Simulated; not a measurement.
# SnTe3: a closer look at a trial structure, part 4 of 4

Aim: for this structure of SnTe3, repeat the electronic structure at other levels of theory and fit an equation of state.

DFT PBE, scalar-relativistic, plane waves, PAW. Earlier steps stand in the parts before.

## (6) Volume × 1.03

input.yaml reads:

```yaml
crystal:
  lattice:
    - [6.1008995722, 0.0, 0.0]
    - [-3.0504497861, 5.2835340154, 0.0]
    - [0.0, 0.0, 4.3447759179]
  atoms:
    - { symbol: Sn, position: [0.0, 0.0, 0.5] }
    - { symbol: Te, position: [0.5976468049, 0.0, 0.0] }
    - { symbol: Te, position: [0.0, 0.5976468049, 0.0] }
    - { symbol: Te, position: [0.4023531951, 0.4023531951, 0.0] }
basis:
  ecutwfc: 420
kpoints:
  mp_grid: { grid: [12, 12, 10] }
hamiltonian:
  xc: pbe
scf:
  occupations: { method: gaussian, width: 0.1 }
output:
  forces: true
  stress: true
  eigenvalues: true
relax:
  adjacent_minimum: "off"
  f_tol: 0.01
  max_steps: 30
  cell: { stress_tol: 0.1, fix: [volume] }
```

The run is started by

```sh
$ dft run input.yaml --threads 1 --pin off --max-ram 2560MiB --backend cpu --events-out ev --progress --plain --runs-dir out
```

What it wrote:

```text
Warning: RAYON_NUM_THREADS=1 ignored (pool sized by the plan → 1); use --threads N
Engine: dft, x86_64-unknown-linux-gnu
Pseudopotentials: kind: paw
Pseudopotential: Sn, paw, valence charge 14, recommended cutoff 420 eV (normal), Sn.paw
Pseudopotential: Te, paw, valence charge 16, recommended cutoff 420 eV (normal), Te.paw
Functional definition: PBE
  parameter kappa = 0.804
  parameter beta = 0.06672455060314922
  exchange = pbe_x(kappa = kappa, mu = beta*pi^2/3)
  correlation = pbe_c(beta = beta)
Crystal: 4 atoms, lattice volume = 140.051 Å³
Basis set: ecut = 420 eV, 2745 PW (Γ), exchange–correlation on 90×90×60 points (8 copies of the dense FFT grid, shifted against one another)
Bands: 38, of which v1, the nominal top of the filled ones, is band 31 counted from 1 (30 counted from 0)
Symmetry: 12 space group operations
Space group: P-62m (ITA 189), of the structure as read, at distance tolerance 5.2e-5 Å
k-points: 114 of 1440 (time reversal used)
Non-local potential: Sn, projectors of the file, l = 0: 2, l = 1: 2, l = 2: 2, l = 3: 2
Non-local potential: Te, projectors of the file, l = 0: 2, l = 1: 2, l = 2: 2, l = 3: 2
PAW form: soft (Blöchl's): semilocal exchange-correlation on the pseudo side does not see the compensation charge
PAW one-centre angular grid: Sn, 590 points (default); XC on 64 Gauss nodes
PAW one-centre angular grid: Te, 590 points (default); XC on 64 Gauss nodes
Initial density: superposition of atomic densities (neutral atoms: chi_scale 0, normalization atom), corrected by the library's trained network
Initial wavefunctions: pseudopotential atomic-orbital guess
Functional: x = pbe(κ = 0.804, μ = 0.2195149727645171), c = pbe(β = 0.06672455060314922)
SCF iter   1: F=—  HF=-26963.874029 eV  |F-HF|=—  |Δ(HF+E_count)|=         —  Δρ=1.89e-3  dr2=6.64e-3  ethr=1.77e-3  ⟨swp⟩=8.0  Hψ=19235  notcnv=0
preconditioner: auto → LDOS  [metal: Δε(μ)=0.004 eV  Ē_g=8.165 eV  σ=0.100 eV  W_gap=0.02  n_scr=32 (ndim 8)  ℏωp=14.7 eV  f_vac=0.053  D(μ)=2.78/eV (n_scr^D=20)  β→1.0]
SCF iter   2: F=—  HF=-26963.872302 eV  |F-HF|=—  |Δ(HF+E_count)|=   1.73e-3  Δρ=8.70e-4  dr2=9.21e-4  ethr=1.07e-5  ⟨swp⟩=2.2  Hψ=8706  notcnv=0
SCF iter   3: F=—  HF=-26963.872063 eV  |F-HF|=—  |Δ(HF+E_count)|=   2.39e-4  Δρ=1.91e-4  dr2=3.91e-5  ethr=1.48e-6  ⟨swp⟩=2.0  Hψ=7666  notcnv=0
SCF iter   4: F=—  HF=-26963.872052 eV  |F-HF|=—  |Δ(HF+E_count)|=   1.03e-5  Δρ=6.56e-5  dr2=6.61e-6  ethr=6.30e-8  ⟨swp⟩=2.0  Hψ=7678  notcnv=0
SCF iter   5: F=—  HF=-26963.872051 eV  |F-HF|=—  |Δ(HF+E_count)|=   1.15e-6  Δρ=1.70e-5  dr2=3.46e-7  ethr=1.07e-8  ⟨swp⟩=2.0  Hψ=7671  notcnv=0
SCF iter   6: F=-26963.872051 eV  HF=-26963.872051 eV  |F-HF|=6.97e-9  |Δ(HF+E_count)|=   7.92e-9  Δρ=4.45e-6  dr2=1.94e-8  ethr=1.61e-10  ⟨swp⟩=10.1  Hψ=20180  notcnv=0
SCF 1 converged in 6 iterations: F = -26963.872051 eV  dr2 = 1.94e-8
relax step   1: F+E_penalty+E_count = -26963.87205130 eV  Δ(F+E_penalty+E_count) = +0.000e0 eV  max|allowed force component| = 1.068e-2 eV/Å  Δτ_max = 0.0000 Å  P = -1.126 GPa  Ω = 140.051 Å³  fix = [volume]  reactions: volume -1.126 GPa  (6 SCF iters, dr2 threshold 1.00e-7 eV, accepted)
Basis set: ecut = 420 eV, 2733 PW (Γ), exchange–correlation on 90×90×60 points (8 copies of the dense FFT grid, shifted against one another)
Initial density: handed on by an earlier stage of this run
Initial wavefunctions: those handed on with the density
iter 1 solved again at ethr=4.95e-7 eV; its pass at ethr=3.10e-3 eV (dr2=3.07e-4 eV) is discarded
SCF iter   1: F=—  HF=-26963.876601 eV  |F-HF|=—  |Δ(HF+E_count)|=         —  Δρ=3.74e-4  dr2=2.80e-4  ethr=4.95e-7  ⟨swp⟩=2.3  Hψ=25804  notcnv=0
preconditioner: auto → LDOS  [metal: Δε(μ)=0.008 eV  Ē_g=8.185 eV  σ=0.100 eV  W_gap=0.04  n_scr=26 (ndim 8)  ℏωp=14.7 eV  f_vac=0.059  D(μ)=2.73/eV (n_scr^D=20)  β→1.0]
SCF iter   2: F=—  HF=-26963.876544 eV  |F-HF|=—  |Δ(HF+E_count)|=   5.76e-5  Δρ=1.14e-4  dr2=1.91e-5  ethr=4.52e-7  ⟨swp⟩=2.0  Hψ=6166  notcnv=0
SCF iter   3: F=—  HF=-26963.876545 eV  |F-HF|=—  |Δ(HF+E_count)|=   7.09e-7  Δρ=6.72e-5  dr2=6.78e-6  ethr=3.07e-8  ⟨swp⟩=2.0  Hψ=7882  notcnv=0
SCF iter   4: F=-26963.876542 eV  HF=-26963.876542 eV  |F-HF|=6.42e-8  |Δ(HF+E_count)|=   2.74e-6  Δρ=9.98e-6  dr2=1.35e-7  ethr=6.45e-10  ⟨swp⟩=5.7  Hψ=22006  notcnv=0
SCF 2 converged in 4 iterations: F = -26963.876542 eV  dr2 = 1.35e-7
relax step   2: F+E_penalty+E_count = -26963.87654173 eV  Δ(F+E_penalty+E_count) = -4.490e-3 eV  max|allowed force component| = 1.083e-2 eV/Å  Δτ_max = 0.0135 Å  P = -0.864 GPa  Ω = 140.051 Å³  fix = [volume]  reactions: volume -0.864 GPa  (4 SCF iters, dr2 threshold 4.00e-7 eV, accepted)
iter 1 solved again at ethr=2.04e-7 eV; its pass at ethr=3.10e-3 eV (dr2=1.26e-4 eV) is discarded
SCF iter   1: F=—  HF=-26963.877452 eV  |F-HF|=—  |Δ(HF+E_count)|=         —  Δρ=2.62e-4  dr2=1.23e-4  ethr=2.04e-7  ⟨swp⟩=2.1  Hψ=23487  notcnv=0
preconditioner: auto → LDOS  [metal: Δε(μ)=0.011 eV  Ē_g=8.197 eV  σ=0.100 eV  W_gap=0.06  n_scr=26 (ndim 8)  ℏωp=14.7 eV  f_vac=0.061  D(μ)=2.65/eV (n_scr^D=8)  β→1.0]
SCF iter   2: F=—  HF=-26963.877439 eV  |F-HF|=—  |Δ(HF+E_count)|=   1.34e-5  Δρ=1.11e-4  dr2=1.88e-5  ethr=1.98e-7  ⟨swp⟩=2.0  Hψ=7883  notcnv=0
SCF iter   3: F=—  HF=-26963.877399 eV  |F-HF|=—  |Δ(HF+E_count)|=   4.03e-5  Δρ=5.67e-5  dr2=4.69e-6  ethr=3.04e-8  ⟨swp⟩=2.0  Hψ=7890  notcnv=0
SCF iter   4: F=—  HF=-26963.877397 eV  |F-HF|=—  |Δ(HF+E_count)|=   1.71e-6  Δρ=1.49e-5  dr2=3.58e-7  ethr=7.57e-9  ⟨swp⟩=2.0  Hψ=7803  notcnv=0
SCF iter   5: F=-26963.877397 eV  HF=-26963.877397 eV  |F-HF|=1.06e-8  |Δ(HF+E_count)|=   1.52e-7  Δρ=3.62e-6  dr2=1.99e-8  ethr=1.55e-10  ⟨swp⟩=6.9  Hψ=18470  notcnv=0
SCF 3 converged in 5 iterations: F = -26963.877397 eV  dr2 = 1.99e-8
relax step   3: F+E_penalty+E_count = -26963.87739676 eV  Δ(F+E_penalty+E_count) = -8.550e-4 eV  max|allowed force component| = 1.196e-2 eV/Å  Δτ_max = 0.0006 Å  P = -0.704 GPa  Ω = 140.051 Å³  energy of the carried Pulay correction = -3.433e-18 eV  fix = [volume]  reactions: volume -0.704 GPa  (5 SCF iters, dr2 threshold 9.62e-8 eV, accepted)
iter 1 solved again at ethr=5.24e-8 eV; its pass at ethr=3.10e-3 eV (dr2=3.25e-5 eV) is discarded
SCF iter   1: F=—  HF=-26963.877523 eV  |F-HF|=—  |Δ(HF+E_count)|=         —  Δρ=9.55e-5  dr2=3.10e-5  ethr=5.24e-8  ⟨swp⟩=3.0  Hψ=21120  notcnv=0
preconditioner: auto → LDOS  [metal: Δε(μ)=0.024 eV  Ē_g=8.198 eV  σ=0.100 eV  W_gap=0.13  n_scr=26 (ndim 8)  ℏωp=14.7 eV  f_vac=0.063  D(μ)=2.64/eV (n_scr^D=8)  β→1.0]
SCF iter   2: F=—  HF=-26963.877485 eV  |F-HF|=—  |Δ(HF+E_count)|=   3.76e-5  Δρ=2.92e-5  dr2=1.29e-6  ethr=5.01e-8  ⟨swp⟩=2.0  Hψ=5259  notcnv=0
SCF iter   3: F=—  HF=-26963.877478 eV  |F-HF|=—  |Δ(HF+E_count)|=   6.97e-6  Δρ=7.27e-6  dr2=1.04e-7  ethr=2.08e-9  ⟨swp⟩=2.0  Hψ=6186  notcnv=0
SCF iter   4: F=-26963.877478 eV  HF=-26963.877478 eV  |F-HF|=5.25e-9  |Δ(HF+E_count)|=   1.71e-8  Δρ=2.52e-6  dr2=6.90e-9  ethr=1.44e-11  ⟨swp⟩=7.4  Hψ=18939  notcnv=0
SCF 4 converged in 4 iterations: F = -26963.877478 eV  dr2 = 6.90e-9
relax step   4: F+E_penalty+E_count = -26963.87747826 eV  Δ(F+E_penalty+E_count) = -8.151e-5 eV  max|allowed force component| = 1.522e-3 eV/Å  Δτ_max = 0.0041 Å  P = -0.680 GPa  Ω = 140.051 Å³  fix = [volume]  reactions: volume -0.680 GPa  (4 SCF iters, dr2 threshold 8.94e-9 eV, accepted)
Step cancelled. What follows is not a result of the run: it is the report of the last solve that finished, which converged after 4 SCF iterations.
Free energy (F): -26963.877478 eV
Harris-Foulkes:  -26963.877478 eV  (|F-HF|=5.25e-9)
Internal energy: -26963.864309 eV  (E = F + TS)
E sigma→0 (E₀):  -26963.870894 eV
Entropy (-TS):   -0.013169 eV (-3.292 meV/atom)
Fermi energy:    8.016252 eV
--- Per-component energies (eV) ---
  E_band       = -941.359993
  E_kinetic    = 723.532103
  E_local      = -5065.491268  (includes V_loc(G=0)·N_el)
  E_nonlocal   = -964.332531
  E_hartree    = 3129.906944
  E_xc         = -754.367570
  E_vxc        = -406.455050  (∫ρ·V_xc dr)
  E_paw        = -18119.097110  (= ΣΔE_a)
  E_vpaw       = -1488.428306  (= ΣTr[D̂ρ^β])
  E_aug_tail   = -0.000639  (compensation charges beyond the density's cutoff)
  E_ewald      = -5914.014237
  E_smearing   = -0.013169  (= −TS)
  E_closure    = 0.000000  (closes the sum)
  Σ components = -26963.877478   (vs F -26963.877478, Δ=0.00e0)
--- Forces (eV/Å), atoms counted from 1 ---
  atom   1  Sn     0.00000000     0.00000000     0.00000000
  atom   2  Te     0.00152200    -0.00000000     0.00000000
  atom   3  Te    -0.00076100     0.00131809     0.00000000
  atom   4  Te    -0.00076100    -0.00131809     0.00000000
  max |Σ_I F_I| component: 1.33e-17 eV/Å
--- Stress (GPa, compression-positive) ---
       -0.706358       0.000000       0.000000
       -0.000000      -0.706358       0.000000
        0.000000       0.000000      -0.699525
  P = ⅓ Tr σ = -0.7041 GPa (-7.041 kbar)
--- Band table (eV; the first three rows and the last of 114) ---
  k-point 0: bands = ["-29.0248", "-29.0248", "-29.0194", "-28.9975", "-28.9975", "-28.9890", "-28.9185", "-28.9036", "-28.9036", "-28.8381", "-28.8381", "-28.8341", "-28.8313", "-28.8136", "-28.8136", "-13.7109", "-13.7109", "-13.6773", "-13.6773", "-13.6705", "-4.8155", "-1.9142", "-1.9142", "1.3716", "2.9772", "3.8257", "3.8257", "5.1451", "7.9625", "7.9625", "8.0424", "10.1259", "10.1259", "10.6128", "11.0386", "11.0386", "12.1777", "14.6613"]
  k-point 1: bands = ["-29.0248", "-29.0248", "-29.0194", "-28.9975", "-28.9975", "-28.9890", "-28.9186", "-28.9036", "-28.9036", "-28.8381", "-28.8381", "-28.8341", "-28.8312", "-28.8135", "-28.8135", "-13.7108", "-13.7108", "-13.6778", "-13.6778", "-13.6696", "-4.7883", "-1.8952", "-1.8952", "1.3264", "2.9942", "3.8700", "3.8700", "4.9872", "7.6832", "7.6832", "8.0570", "10.1399", "10.1399", "10.5277", "10.9704", "10.9704", "12.5556", "14.1204"]
  k-point 2: bands = ["-29.0248", "-29.0248", "-29.0194", "-28.9975", "-28.9975", "-28.9890", "-28.9186", "-28.9036", "-28.9036", "-28.8381", "-28.8381", "-28.8342", "-28.8310", "-28.8133", "-28.8133", "-13.7107", "-13.7107", "-13.6789", "-13.6789", "-13.6672", "-4.7145", "-1.8443", "-1.8443", "1.1859", "3.0397", "3.9953", "3.9953", "4.7458", "7.0924", "7.0924", "7.6925", "9.9761", "9.9761", "10.8431", "10.8431", "10.9383", "13.2118", "13.2147"]
  k-point 113: bands = ["-29.0329", "-29.0329", "-29.0115", "-29.0102", "-28.9821", "-28.9821", "-28.9114", "-28.9114", "-28.9031", "-28.8390", "-28.8360", "-28.8360", "-28.8218", "-28.8218", "-28.8133", "-13.7101", "-13.7101", "-13.6822", "-13.6822", "-13.6609", "-3.3150", "-3.3150", "-2.2610", "1.0459", "4.2739", "4.4432", "4.4432", "4.7309", "4.7309", "7.7291", "8.7424", "8.7424", "8.9078", "10.2361", "10.2361", "11.0548", "13.9182", "13.9182"]
End of that report.
Error: SIGTERM received: cancelled by the caller after 4 completed ionic steps
```

It took 95 s on 1 thread of Intel Xeon 6975P-C (Granite Rapids), shared host.

The run hit its time limit, so its numbers aren't used.

## (7) Results

This closing draws on all 4 parts.

```
                          quantity                 value
                      gap (r2SCAN)          none (metal)
states at the Fermi level (r2SCAN)  1.62 per eV per cell
            Bader charges (r2SCAN)  Sn +0.72, Te -0.24 e
                         gap (LDA)          none (metal)
   states at the Fermi level (LDA)  2.20 per eV per cell
               Bader charges (LDA)  Sn +0.62, Te -0.21 e
```

In words: All levels find a metal. At this fixed cell LDA gives -3.3 GPa, so it would relax to a smaller volume. These runs have no spin-orbit coupling; with Te it would split and shift bands.
